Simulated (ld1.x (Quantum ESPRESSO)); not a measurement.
# Arsenic: generating and testing a TM potential

Aim: build the potential from the settings below, then test how well it stands in for the atom: other configurations, scattering, ghost states and the plane-wave cutoff that it needs.

The numbers are computed with ld1.x (Quantum ESPRESSO) 7.5 (PBEsol, scalar-relativistic, spin-unpolarised reference atom).

## (1) The design

The settings as typed:

* element: arsenic (As, Z = 33)
* type: norm-conserving Troullier–Martins (Kleinman–Bylander form)
* frozen core: [Ar]
* valence charge: 15
* reference configuration: 3d10 4s2 4p3
* partial waves: 4s (bound): rc 1.70 bohr; 4p (bound): rc 2.05 bohr; 3d (bound): rc 1.15 bohr; 4f channel at 0.25 Ry: rc 1.80 bohr
* local potential: all-electron potential smoothed inside 1.65 bohr (lloc = -1)
* core correction: a·sin(br)/r model core, default radius (core density twice the valence density)

## (2) Generating the potential

As.in reads:

```
 &input
   title='As', zed=33., rel=1, dft='PBESOL', iswitch=3,
   config='[Ar] 3d10 4s2 4p3 4f-2',
   nld=4, rlderiv=2.25, eminld=-5.0, emaxld=5.0, deld=0.02
 /
 &inputp
   pseudotype=2, tm=.true., lloc=-1, rcloc=1.65,
   nlcc=.true.,
   file_pseudopw='As.UPF', file_wfcaegen='ae.wfc', file_wfcncgen='nc.wfc', file_beta='beta', file_chi='chi'
 /
4
4S  1  0   2.00   0.00  1.70  1.70  0.0
4P  2  1   3.00   0.00  2.05  2.05  0.0
3D  3  2  10.00   0.00  1.15  1.15  0.0
4F  4  3  -2.00   0.25  1.80  1.80  0.0
 &test
   configts(1)='3d10 4s2 4p3'
 /
```

Launch:

```
ld1.x < As.in > As.out
```

The output, As.out (without the banner and most projector matrices):

```text
     Program LD1 v.7.5
     --------------------------- All-electron run ----------------------------

     As
     scalar relativistic calculation

     atomic number is 33.00
     dft =PBESOL   lsd =0 sic =0 latt =0  beta=0.20 tr2=1.0E-14
     Exchange-correlation= PBESOL
                           (   1   4  10   8   0   0   0)
     mesh =1209 r(mesh) =  99.83237 a.u. xmin = -7.00 dx = 0.01250
     1 Ry =  13.60569312 eV, c = 137.03599908

     n l     nl                  e(Ry)          e(Ha)          e(eV)
     1 0     1S 1( 2.00)      -860.6729      -430.3364    -11710.0509
     2 0     2S 1( 2.00)      -109.1867       -54.5933     -1485.5603
     2 1     2P 1( 6.00)       -95.7684       -47.8842     -1302.9950
     3 0     3S 1( 2.00)       -13.9578        -6.9789      -189.9058
     3 1     3P 1( 6.00)        -9.8096        -4.9048      -133.4666
     3 2     3D 1(10.00)        -2.9872        -1.4936       -40.6427
     4 0     4S 1( 2.00)        -1.0659        -0.5330       -14.5029
     4 1     4P 1( 3.00)        -0.3819        -0.1910        -5.1963

     final scf error:  1.5E-15 reached in  40 iterations

     Etot =   -4518.415180 Ry,   -2259.207590 Ha,  -61476.170341 eV

     Ekin =    4604.970496 Ry,    2302.485248 Ha,   62653.815405 eV
     Encl =  -10894.717877 Ry,   -5447.358938 Ha, -148230.188093 eV
     Eh   =    1935.294932 Ry,     967.647466 Ha,   26331.028953 eV
     Exc  =    -163.962731 Ry,     -81.981366 Ha,   -2230.826606 eV

     normalization and overlap integrals

     s(1S/1S) =  1.000000  <r> =   0.0455  <r2> =    0.0028  r(max) =   0.0299
     s(2S/2S) =  1.000000  <r> =   0.2029  <r2> =    0.0485  r(max) =   0.1701
     s(2P/2P) =  1.000000  <r> =   0.1773  <r2> =    0.0385  r(max) =   0.1358
     s(3S/3S) =  1.000000  <r> =   0.5988  <r2> =    0.4133  r(max) =   0.5239
     s(3P/3P) =  1.000000  <r> =   0.6175  <r2> =    0.4483  r(max) =   0.5239
     s(3D/3D) =  1.000000  <r> =   0.6785  <r2> =    0.5828  r(max) =   0.4740
     s(4S/4S) =  1.000000  <r> =   1.9385  <r2> =    4.3334  r(max) =   1.6136
     s(4P/4P) =  1.000000  <r> =   2.5462  <r2> =    7.6984  r(max) =   1.9709

     ------------------------ End of All-electron run ------------------------

     --------------------- Generating NC pseudopotential ---------------------

      Generating local potential from pseudized AE potential:
      Matching radius rcloc =   1.6500

      Local pseudo, rcloc= 1.654 Estimated cut-off energy=     8.94 Ry

      Computing core charge for nlcc:

       r > 0.28 : true rho core
       r < 0.28 : rho core = a sin(br)/r    a=  97.90  b=   8.89

      Integrated core pseudo-charge :  11.73

      Wfc   4S  rcut= 1.696  Using Troullier-Martins method

      Wfc   4P  rcut= 2.072  Using Troullier-Martins method

      Wfc   3D  rcut= 1.137  Using Troullier-Martins method

      Wfc   4F  rcut= 1.783  Using Troullier-Martins method

     ------------------- End of pseudopotential generation -------------------

     [... the all-electron block is printed once more ...]


     Computing logarithmic derivative in   2.24737
     Computing logarithmic derivative in   2.24737
     Computing the partial wave expansion
     R is outside the sphere for l=    0 j= 0.00
     R is outside the sphere for l=    1 j= 0.00
     R is outside the sphere for l=    2 j= 0.00
     R is outside the sphere for l=    3 j= 0.00

     ---------------------- Testing the pseudopotential ----------------------

     As
     scalar relativistic calculation

     atomic number is 33.00   valence charge is 15.00
     dft =PBESOL   lsd =0 sic =0 latt =0  beta=0.20 tr2=1.0E-14
     mesh =1209 r(mesh) =  99.83237 xmin = -7.00 dx = 0.01250

     n l     nl             e AE (Ry)        e PS (Ry)    De AE-PS (Ry)
     3 2     3D   1(10.00)       -2.98719       -2.98720        0.00002
     1 0     4S   1( 2.00)       -1.06594       -1.06595        0.00001
     2 1     4P   1( 3.00)       -0.38192       -0.38192        0.00000

     eps = 9.4E-15  iter =  6

     Etot =   -4518.415180 Ry,   -2259.207590 Ha,  -61476.170341 eV
     Etotps =  -255.667423 Ry,    -127.833712 Ha,   -3478.532503 eV

     Ekin =     260.673215 Ry,     130.336608 Ha,    3546.639770 eV
     Encl =    -434.713109 Ry,    -217.356555 Ha,   -5914.573161 eV
     Ehrt =     189.665753 Ry,      94.832876 Ha,    2580.534029 eV
     Ecxc =     -71.910142 Ry,     -35.955071 Ha,    -978.387323 eV
     (Ecc =     -37.152540 Ry,     -18.576270 Ha,    -505.486063 eV)
     Epseu=    -199.383140 Ry,     -99.691570 Ha,   -2712.745819 eV

     ---------------------- End of pseudopotential test ----------------------
```

Run time: 1.6 s. Hardware: 1 thread of Neoverse-V1, shared host. This counts the later configuration tests of the new file too.

Partial waves on a coarse radial grid (AE all-electron, PS pseudo):

| r (bohr) | 4s AE | 4s PS | 4p AE | 4p PS |
| --- | --- | --- | --- | --- |
| 0.103 | 0.1896 | 0.0248 | 0.1707 | 0.0038 |
| 0.205 | 0.1120 | 0.0510 | 0.0248 | 0.0150 |
| 0.308 | -0.2028 | 0.0810 | -0.1796 | 0.0337 |
| 0.410 | -0.3662 | 0.1161 | -0.2757 | 0.0594 |
| 0.513 | -0.3469 | 0.1592 | -0.2641 | 0.0926 |
| 0.615 | -0.2131 | 0.2112 | -0.1846 | 0.1321 |
| 0.718 | -0.0289 | 0.2747 | -0.0713 | 0.1784 |
| 0.820 | 0.1598 | 0.3487 | 0.0502 | 0.2298 |
| 0.923 | 0.3332 | 0.4324 | 0.1690 | 0.2860 |
| 1.025 | 0.4777 | 0.5196 | 0.2758 | 0.3446 |
| 1.128 | 0.5933 | 0.6051 | 0.3697 | 0.4044 |
| 1.230 | 0.6789 | 0.6795 | 0.4481 | 0.4620 |
| 1.332 | 0.7387 | 0.7372 | 0.5124 | 0.5154 |
| 1.435 | 0.7765 | 0.7758 | 0.5641 | 0.5628 |
| 1.538 | 0.7954 | 0.7953 | 0.6039 | 0.6019 |
| 1.640 | 0.7989 | 0.7989 | 0.6327 | 0.6314 |
| 1.743 | 0.7901 | 0.7901 | 0.6525 | 0.6520 |
| 1.845 | 0.7720 | 0.7720 | 0.6642 | 0.6640 |
| 1.948 | 0.7466 | 0.7466 | 0.6691 | 0.6691 |
| 2.050 | 0.7162 | 0.7162 | 0.6684 | 0.6684 |
| 2.153 | 0.6820 | 0.6820 | 0.6628 | 0.6628 |
| 2.255 | 0.6460 | 0.6460 | 0.6534 | 0.6534 |
| 2.358 | 0.6084 | 0.6084 | 0.6407 | 0.6407 |
| 2.460 | 0.5708 | 0.5708 | 0.6257 | 0.6257 |
| 2.562 | 0.5335 | 0.5335 | 0.6087 | 0.6087 |
| 2.665 | 0.4967 | 0.4967 | 0.5899 | 0.5899 |

## (3) Testing the new file in other configurations

As.test.in reads:

```
 &input
   title='As', zed=33., rel=1, dft='PBESOL', iswitch=2,
   config='[Ar] 3d10 4s2 4p3 4f-2'
 /
 &test
   file_pseudo='As.UPF', nconf=8,
   configts(1)='3d10 4s2 4p3',
   configts(2)='3d10 4s2 4p2',
   configts(3)='3d10 4s2 4p1',
   configts(4)='3d10 4s2 4p0',
   configts(5)='3d9 4s2 4p3',
   configts(6)='3d10 4s1 4p3',
   configts(7)='3d10 4s0 4p5',
   configts(8)='3d10 4s2 4p3.3'
 /
```

Launch:

```
ld1.x < As.test.in > As.test.out
```

As.test.out, the pseudopotential blocks, each with the warnings that came before it:

```text
     ---------------------- Testing the pseudopotential ----------------------

     As
     scalar relativistic calculation

     atomic number is 33.00   valence charge is 15.00
     dft =PBESOL   lsd =0 sic =0 latt =0  beta=0.20 tr2=1.0E-14
     mesh =1209 r(mesh) =  99.83237 xmin = -7.00 dx = 0.01250

     n l     nl             e AE (Ry)        e PS (Ry)    De AE-PS (Ry)
     3 2     3D   1(10.00)       -2.98719       -2.98720        0.00002
     1 0     4S   1( 2.00)       -1.06594       -1.06595        0.00001
     2 1     4P   1( 3.00)       -0.38192       -0.38192        0.00000

     eps = 8.8E-15  iter =  6

     Etot =   -4518.415180 Ry,   -2259.207590 Ha,  -61476.170341 eV
     Etotps =  -255.667423 Ry,    -127.833712 Ha,   -3478.532504 eV

     Ekin =     260.673215 Ry,     130.336608 Ha,    3546.639771 eV
     Encl =    -434.713109 Ry,    -217.356555 Ha,   -5914.573162 eV
     Ehrt =     189.665753 Ry,      94.832876 Ha,    2580.534029 eV
     Ecxc =     -71.910142 Ry,     -35.955071 Ha,    -978.387323 eV
     (Ecc =     -37.152540 Ry,     -18.576270 Ha,    -505.486063 eV)
     Epseu=    -199.383140 Ry,     -99.691570 Ha,   -2712.745820 eV

     ---------------------- End of pseudopotential test ----------------------

     ---------------------- Testing the pseudopotential ----------------------

     As
     [...]
     n l     nl             e AE (Ry)        e PS (Ry)    De AE-PS (Ry)
     3 2     3D   1(10.00)       -3.70484       -3.69849       -0.00635  !
     1 0     4S   1( 2.00)       -1.71853       -1.71789       -0.00064
     2 1     4P   1( 2.00)       -0.98166       -0.98133       -0.00033

     eps = 1.4E-15  iter =  9

     Etot =   -4517.742078 Ry,   -2258.871039 Ha,  -61467.012316 eV
     Etotps =  -254.994373 Ry,    -127.497186 Ha,   -3469.375182 eV
     dEtot_ae =       0.673102 Ry
     dEtot_ps =       0.673051 Ry,   Delta E=       0.000052 Ry

     [...]
     ---------------------- End of pseudopotential test ----------------------

     ---------------------- Testing the pseudopotential ----------------------

     As
     [...]
     n l     nl             e AE (Ry)        e PS (Ry)    De AE-PS (Ry)
     3 2     3D   1(10.00)       -4.55372       -4.53717       -0.01656  !
     1 0     4S   1( 2.00)       -2.46148       -2.46014       -0.00133
     2 1     4P   1( 1.00)       -1.66813       -1.66752       -0.00061

     eps = 7.0E-15  iter =  9

     Etot =   -4516.423421 Ry,   -2258.211711 Ha,  -61449.071082 eV
     Etotps =  -253.676030 Ry,    -126.838015 Ha,   -3451.438211 eV
     dEtot_ae =       1.991759 Ry
     dEtot_ps =       1.991394 Ry,   Delta E=       0.000365 Ry

     [...]
     ---------------------- End of pseudopotential test ----------------------

     Warning: n=3, l=2 expected 0 nodes, found 1
     ---------------------- Testing the pseudopotential ----------------------

     As
     [...]
     n l     nl             e AE (Ry)        e PS (Ry)    De AE-PS (Ry)
     3 2     3D   1(10.00)       -5.50826       -5.47895       -0.02931  !
     1 0     4S   1( 2.00)       -3.26783       -3.26680       -0.00103
     2 1     4P   1( 0.00)       -2.41608       -2.41632        0.00024

     eps = 1.3E-16  iter =  9

     Etot =   -4514.385827 Ry,   -2257.192914 Ha,  -61421.348207 eV
     Etotps =  -251.638490 Ry,    -125.819245 Ha,   -3423.716068 eV
     dEtot_ae =       4.029353 Ry
     dEtot_ps =       4.028934 Ry,   Delta E=       0.000419 Ry

     [...]
     ---------------------- End of pseudopotential test ----------------------

     ---------------------- Testing the pseudopotential ----------------------

     As
     [...]
     n l     nl             e AE (Ry)        e PS (Ry)    De AE-PS (Ry)
     3 2     3D   1( 9.00)       -4.53042       -4.58308        0.05266  !
     1 0     4S   1( 2.00)       -1.92349       -1.91570       -0.00779  !
     2 1     4P   1( 3.00)       -1.11922       -1.10896       -0.01026  !

     eps = 1.3E-15  iter = 11

     Etot =   -4514.679288 Ry,   -2257.339644 Ha,  -61425.340938 eV
     Etotps =  -251.900752 Ry,    -125.950376 Ha,   -3427.284323 eV
     dEtot_ae =       3.735892 Ry
     dEtot_ps =       3.766672 Ry,   Delta E=      -0.030780 Ry

     [...]
     ---------------------- End of pseudopotential test ----------------------

     ---------------------- Testing the pseudopotential ----------------------

     As
     [...]
     n l     nl             e AE (Ry)        e PS (Ry)    De AE-PS (Ry)
     3 2     3D   1(10.00)       -3.82674       -3.82062       -0.00611  !
     1 0     4S   1( 1.00)       -1.78483       -1.78381       -0.00102
     2 1     4P   1( 3.00)       -1.03486       -1.03416       -0.00070

     eps = 5.3E-15  iter =  9

     Etot =   -4516.998642 Ry,   -2258.499321 Ha,  -61456.897361 eV
     Etotps =  -254.251202 Ry,    -127.125601 Ha,   -3459.263833 eV
     dEtot_ae =       1.416538 Ry
     dEtot_ps =       1.416221 Ry,   Delta E=       0.000317 Ry

     [...]
     ---------------------- End of pseudopotential test ----------------------

     ---------------------- Testing the pseudopotential ----------------------

     As
     [...]
     n l     nl             e AE (Ry)        e PS (Ry)    De AE-PS (Ry)
     3 2     3D   1(10.00)       -3.22326       -3.22418        0.00092
     1 0     4S   1( 0.00)       -1.18971       -1.18924       -0.00048
     2 1     4P   1( 5.00)       -0.47281       -0.47229       -0.00052

     eps = 7.7E-15  iter = 15

     Etot =   -4517.013348 Ry,   -2258.506674 Ha,  -61457.097448 eV
     Etotps =  -254.265479 Ry,    -127.132739 Ha,   -3459.458073 eV
     dEtot_ae =       1.401832 Ry
     dEtot_ps =       1.401945 Ry,   Delta E=      -0.000113 Ry

     [...]
     ---------------------- End of pseudopotential test ----------------------

     ---------------------- Testing the pseudopotential ----------------------

     As
     [...]
     n l     nl             e AE (Ry)        e PS (Ry)    De AE-PS (Ry)
     3 2     3D   1(10.00)       -2.80434       -2.80543        0.00109
     1 0     4S   1( 2.00)       -0.89443       -0.89455        0.00012
     2 1     4P   1( 3.30)       -0.22477       -0.22482        0.00005

     eps = 1.6E-16  iter =  8

     Etot =   -4518.505858 Ry,   -2259.252929 Ha,  -61477.404082 eV
     Etotps =  -255.758121 Ry,    -127.879060 Ha,   -3479.766503 eV
     dEtot_ae =      -0.090678 Ry
     dEtot_ps =      -0.090697 Ry,   Delta E=       0.000019 Ry

     [...]
     ---------------------- End of pseudopotential test ----------------------
```

Energies count from the reference configuration 3d10 4s2 4p3; the error is all-electron less pseudo. A star marks tests that logged a warning.

| valence configuration | charge | ΔE all-electron (eV) | error AE − PS (meV) |
| --- | --- | --- | --- |
| 3d10 4s2 4p2 | +1 | 9.158 | +0.7 |
| 3d10 4s2 4p1 | +2 | 27.099 | +5.0 |
| 3d10 4s2 4p0 * | +3 | 54.822 | +5.7 |
| 3d9 4s2 4p3 | +1 | 50.829 | -419 |
| 3d10 4s1 4p3 | +1 | 19.273 | +4.3 |
| 3d10 4s0 4p5 | 0 | 19.073 | -1.5 |
| 3d10 4s2 4p3.3 | -0.3 | -1.234 | +0.3 |

## (4) Scattering by logarithmic derivatives

Taken from the files of the generation run. The phase is arctan(r·u′/u) with u = r·R, unwrapped, with energies in Ry. A pole is an energy at which the radial function vanishes at the test radius. The pseudo phase is shifted by a multiple of π to meet the all-electron one at the reference energy. Levels narrower than the energy grid can be missing from the poles. The last column is the largest difference on the grid between −1 and +1 Ry.

| channel | radius (bohr) | reference (Ry) | poles AE | poles PS | window around the reference with phases within 0.05 rad (Ry) | largest difference near zero (rad) |
| --- | --- | --- | --- | --- | --- | --- |
| s | 2.25 | -1.07 | 0.43 | 0.38, 4.00 | below 1.9 | 0.015 |
| p | 2.25 | -0.38 | 1.81 | 1.71 | below 3.3 | 0.006 |
| d | 2.25 | -2.99 | -2.96, 4.22 | -2.96, 4.84 | below 0.4 | 0.159 |
| f | 2.25 | 0.25 | none | none | the whole range | 0.000 |

Phases (rad) along the scan:

| E (Ry) | d AE | d PS | f AE | f PS |
| --- | --- | --- | --- | --- |
| -5.00 | 1.371 | 1.371 | 1.396 | 1.396 |
| -4.48 | 1.358 | 1.358 | 1.389 | 1.389 |
| -3.96 | 1.341 | 1.341 | 1.381 | 1.381 |
| -3.44 | 1.309 | 1.310 | 1.371 | 1.371 |
| -2.92 | -1.671 | -1.671 | 1.361 | 1.361 |
| -2.40 | -1.817 | -1.816 | 1.348 | 1.348 |
| -1.88 | -1.856 | -1.854 | 1.333 | 1.333 |
| -1.36 | -1.898 | -1.894 | 1.314 | 1.314 |
| -0.84 | -1.954 | -1.948 | 1.291 | 1.291 |
| -0.32 | -2.041 | -2.028 | 1.261 | 1.261 |
| 0.20 | -2.195 | -2.163 | 1.220 | 1.220 |
| 0.72 | -2.526 | -2.433 | 1.161 | 1.161 |
| 1.24 | -3.265 | -3.031 | 1.069 | 1.069 |
| 1.76 | -4.018 | -3.822 | 0.905 | 0.905 |
| 2.28 | -4.360 | -4.250 | 0.561 | 0.562 |
| 2.80 | -4.520 | -4.448 | -0.155 | -0.150 |
| 3.32 | -4.613 | -4.556 | -0.860 | -0.855 |
| 3.84 | -4.676 | -4.626 | -1.196 | -1.192 |
| 4.36 | -4.725 | -4.676 | -1.360 | -1.357 |
| 4.88 | -4.767 | -4.715 | -1.457 | -1.453 |

## (5) Plane-wave convergence, by spherical Bessel functions

A separate test, outside the generator: the pseudo-atom's Hamiltonian at the reference potential is diagonalised in spherical Bessel functions j_l(qr) that vanish at 20 bohr, with q² up to the cutoff.

All-electron valence levels (Ry): 4s -1.0659, 4p -0.3819, 3d -2.9872. The lowest levels of each channel (Ry) by cutoff; the last column sums, over occupied levels, occupation times the distance from the level at 400 Ry. A positive value at high cutoff is not a bound level.

| cutoff (Ry) | s #1 | p #1 | d #1 | f #1 | Σ f·Δε (mRy) |
| --- | --- | --- | --- | --- | --- |
| 8 | -0.9983 | -0.3772 | 0.0610 | 0.1132 | 30631.2 |
| 18 | -1.0602 | -0.3810 | 0.0598 | 0.1132 | 30483.6 |
| 35 | -1.0636 | -0.3818 | 0.0580 | 0.1132 | 30456.6 |
| 55 | -1.0657 | -0.3819 | 0.0125 | 0.1132 | 29996.6 |
| 90 | -1.0659 | -0.3819 | -1.5505 | 0.1132 | 14366.5 |
| 140 | -1.0659 | -0.3819 | -2.8620 | 0.1132 | 1251.6 |
| 230 | -1.0659 | -0.3819 | -2.9864 | 0.1132 | 7.3 |
| 400 | -1.0659 | -0.3819 | -2.9872 | 0.1132 | 0.0 |

The sum stays within 10 mRy from 230 Ry and within 1 mRy only somewhere over 300 Ry. The sum leaves out empty levels, which can need more. Ghost test: no level below the all-electron spectrum of its channel (s, p, d, f tested).

## (6) Results

| quantity | value |
| --- | --- |
| cutoffs for 10 and 1 mRy, occupied levels | 230 Ry and over 300 Ry |
| bound ghosts | none found |
| largest test error (AE − PS) | -419 meV, for 3d9 4s2 4p3 |
| largest phase difference near zero energy, channels read | 0.159 rad |

What this shows: By total energies transferability is poor: the largest error is 419 meV on 50.8 eV, for 3d9 4s2 4p3. That test lies far up in energy; among those under 40 eV, nearer to bonding, the largest error is 5.0 meV. By its cutoff, 230 Ry for the looser tolerance, it is very hard. The tighter tolerance needs over 300 Ry, and converged work needs a cutoff nearer that. The slowest occupied level is 3d: taken alone it needs 230 Ry to come within 1 mRy, against 40 Ry for 4s. It is free of bound ghosts as far as tested. Of the channels read, d scatters worst near zero energy, by up to 0.16 rad. These are tests on the free atom; a crystal test is still owed.
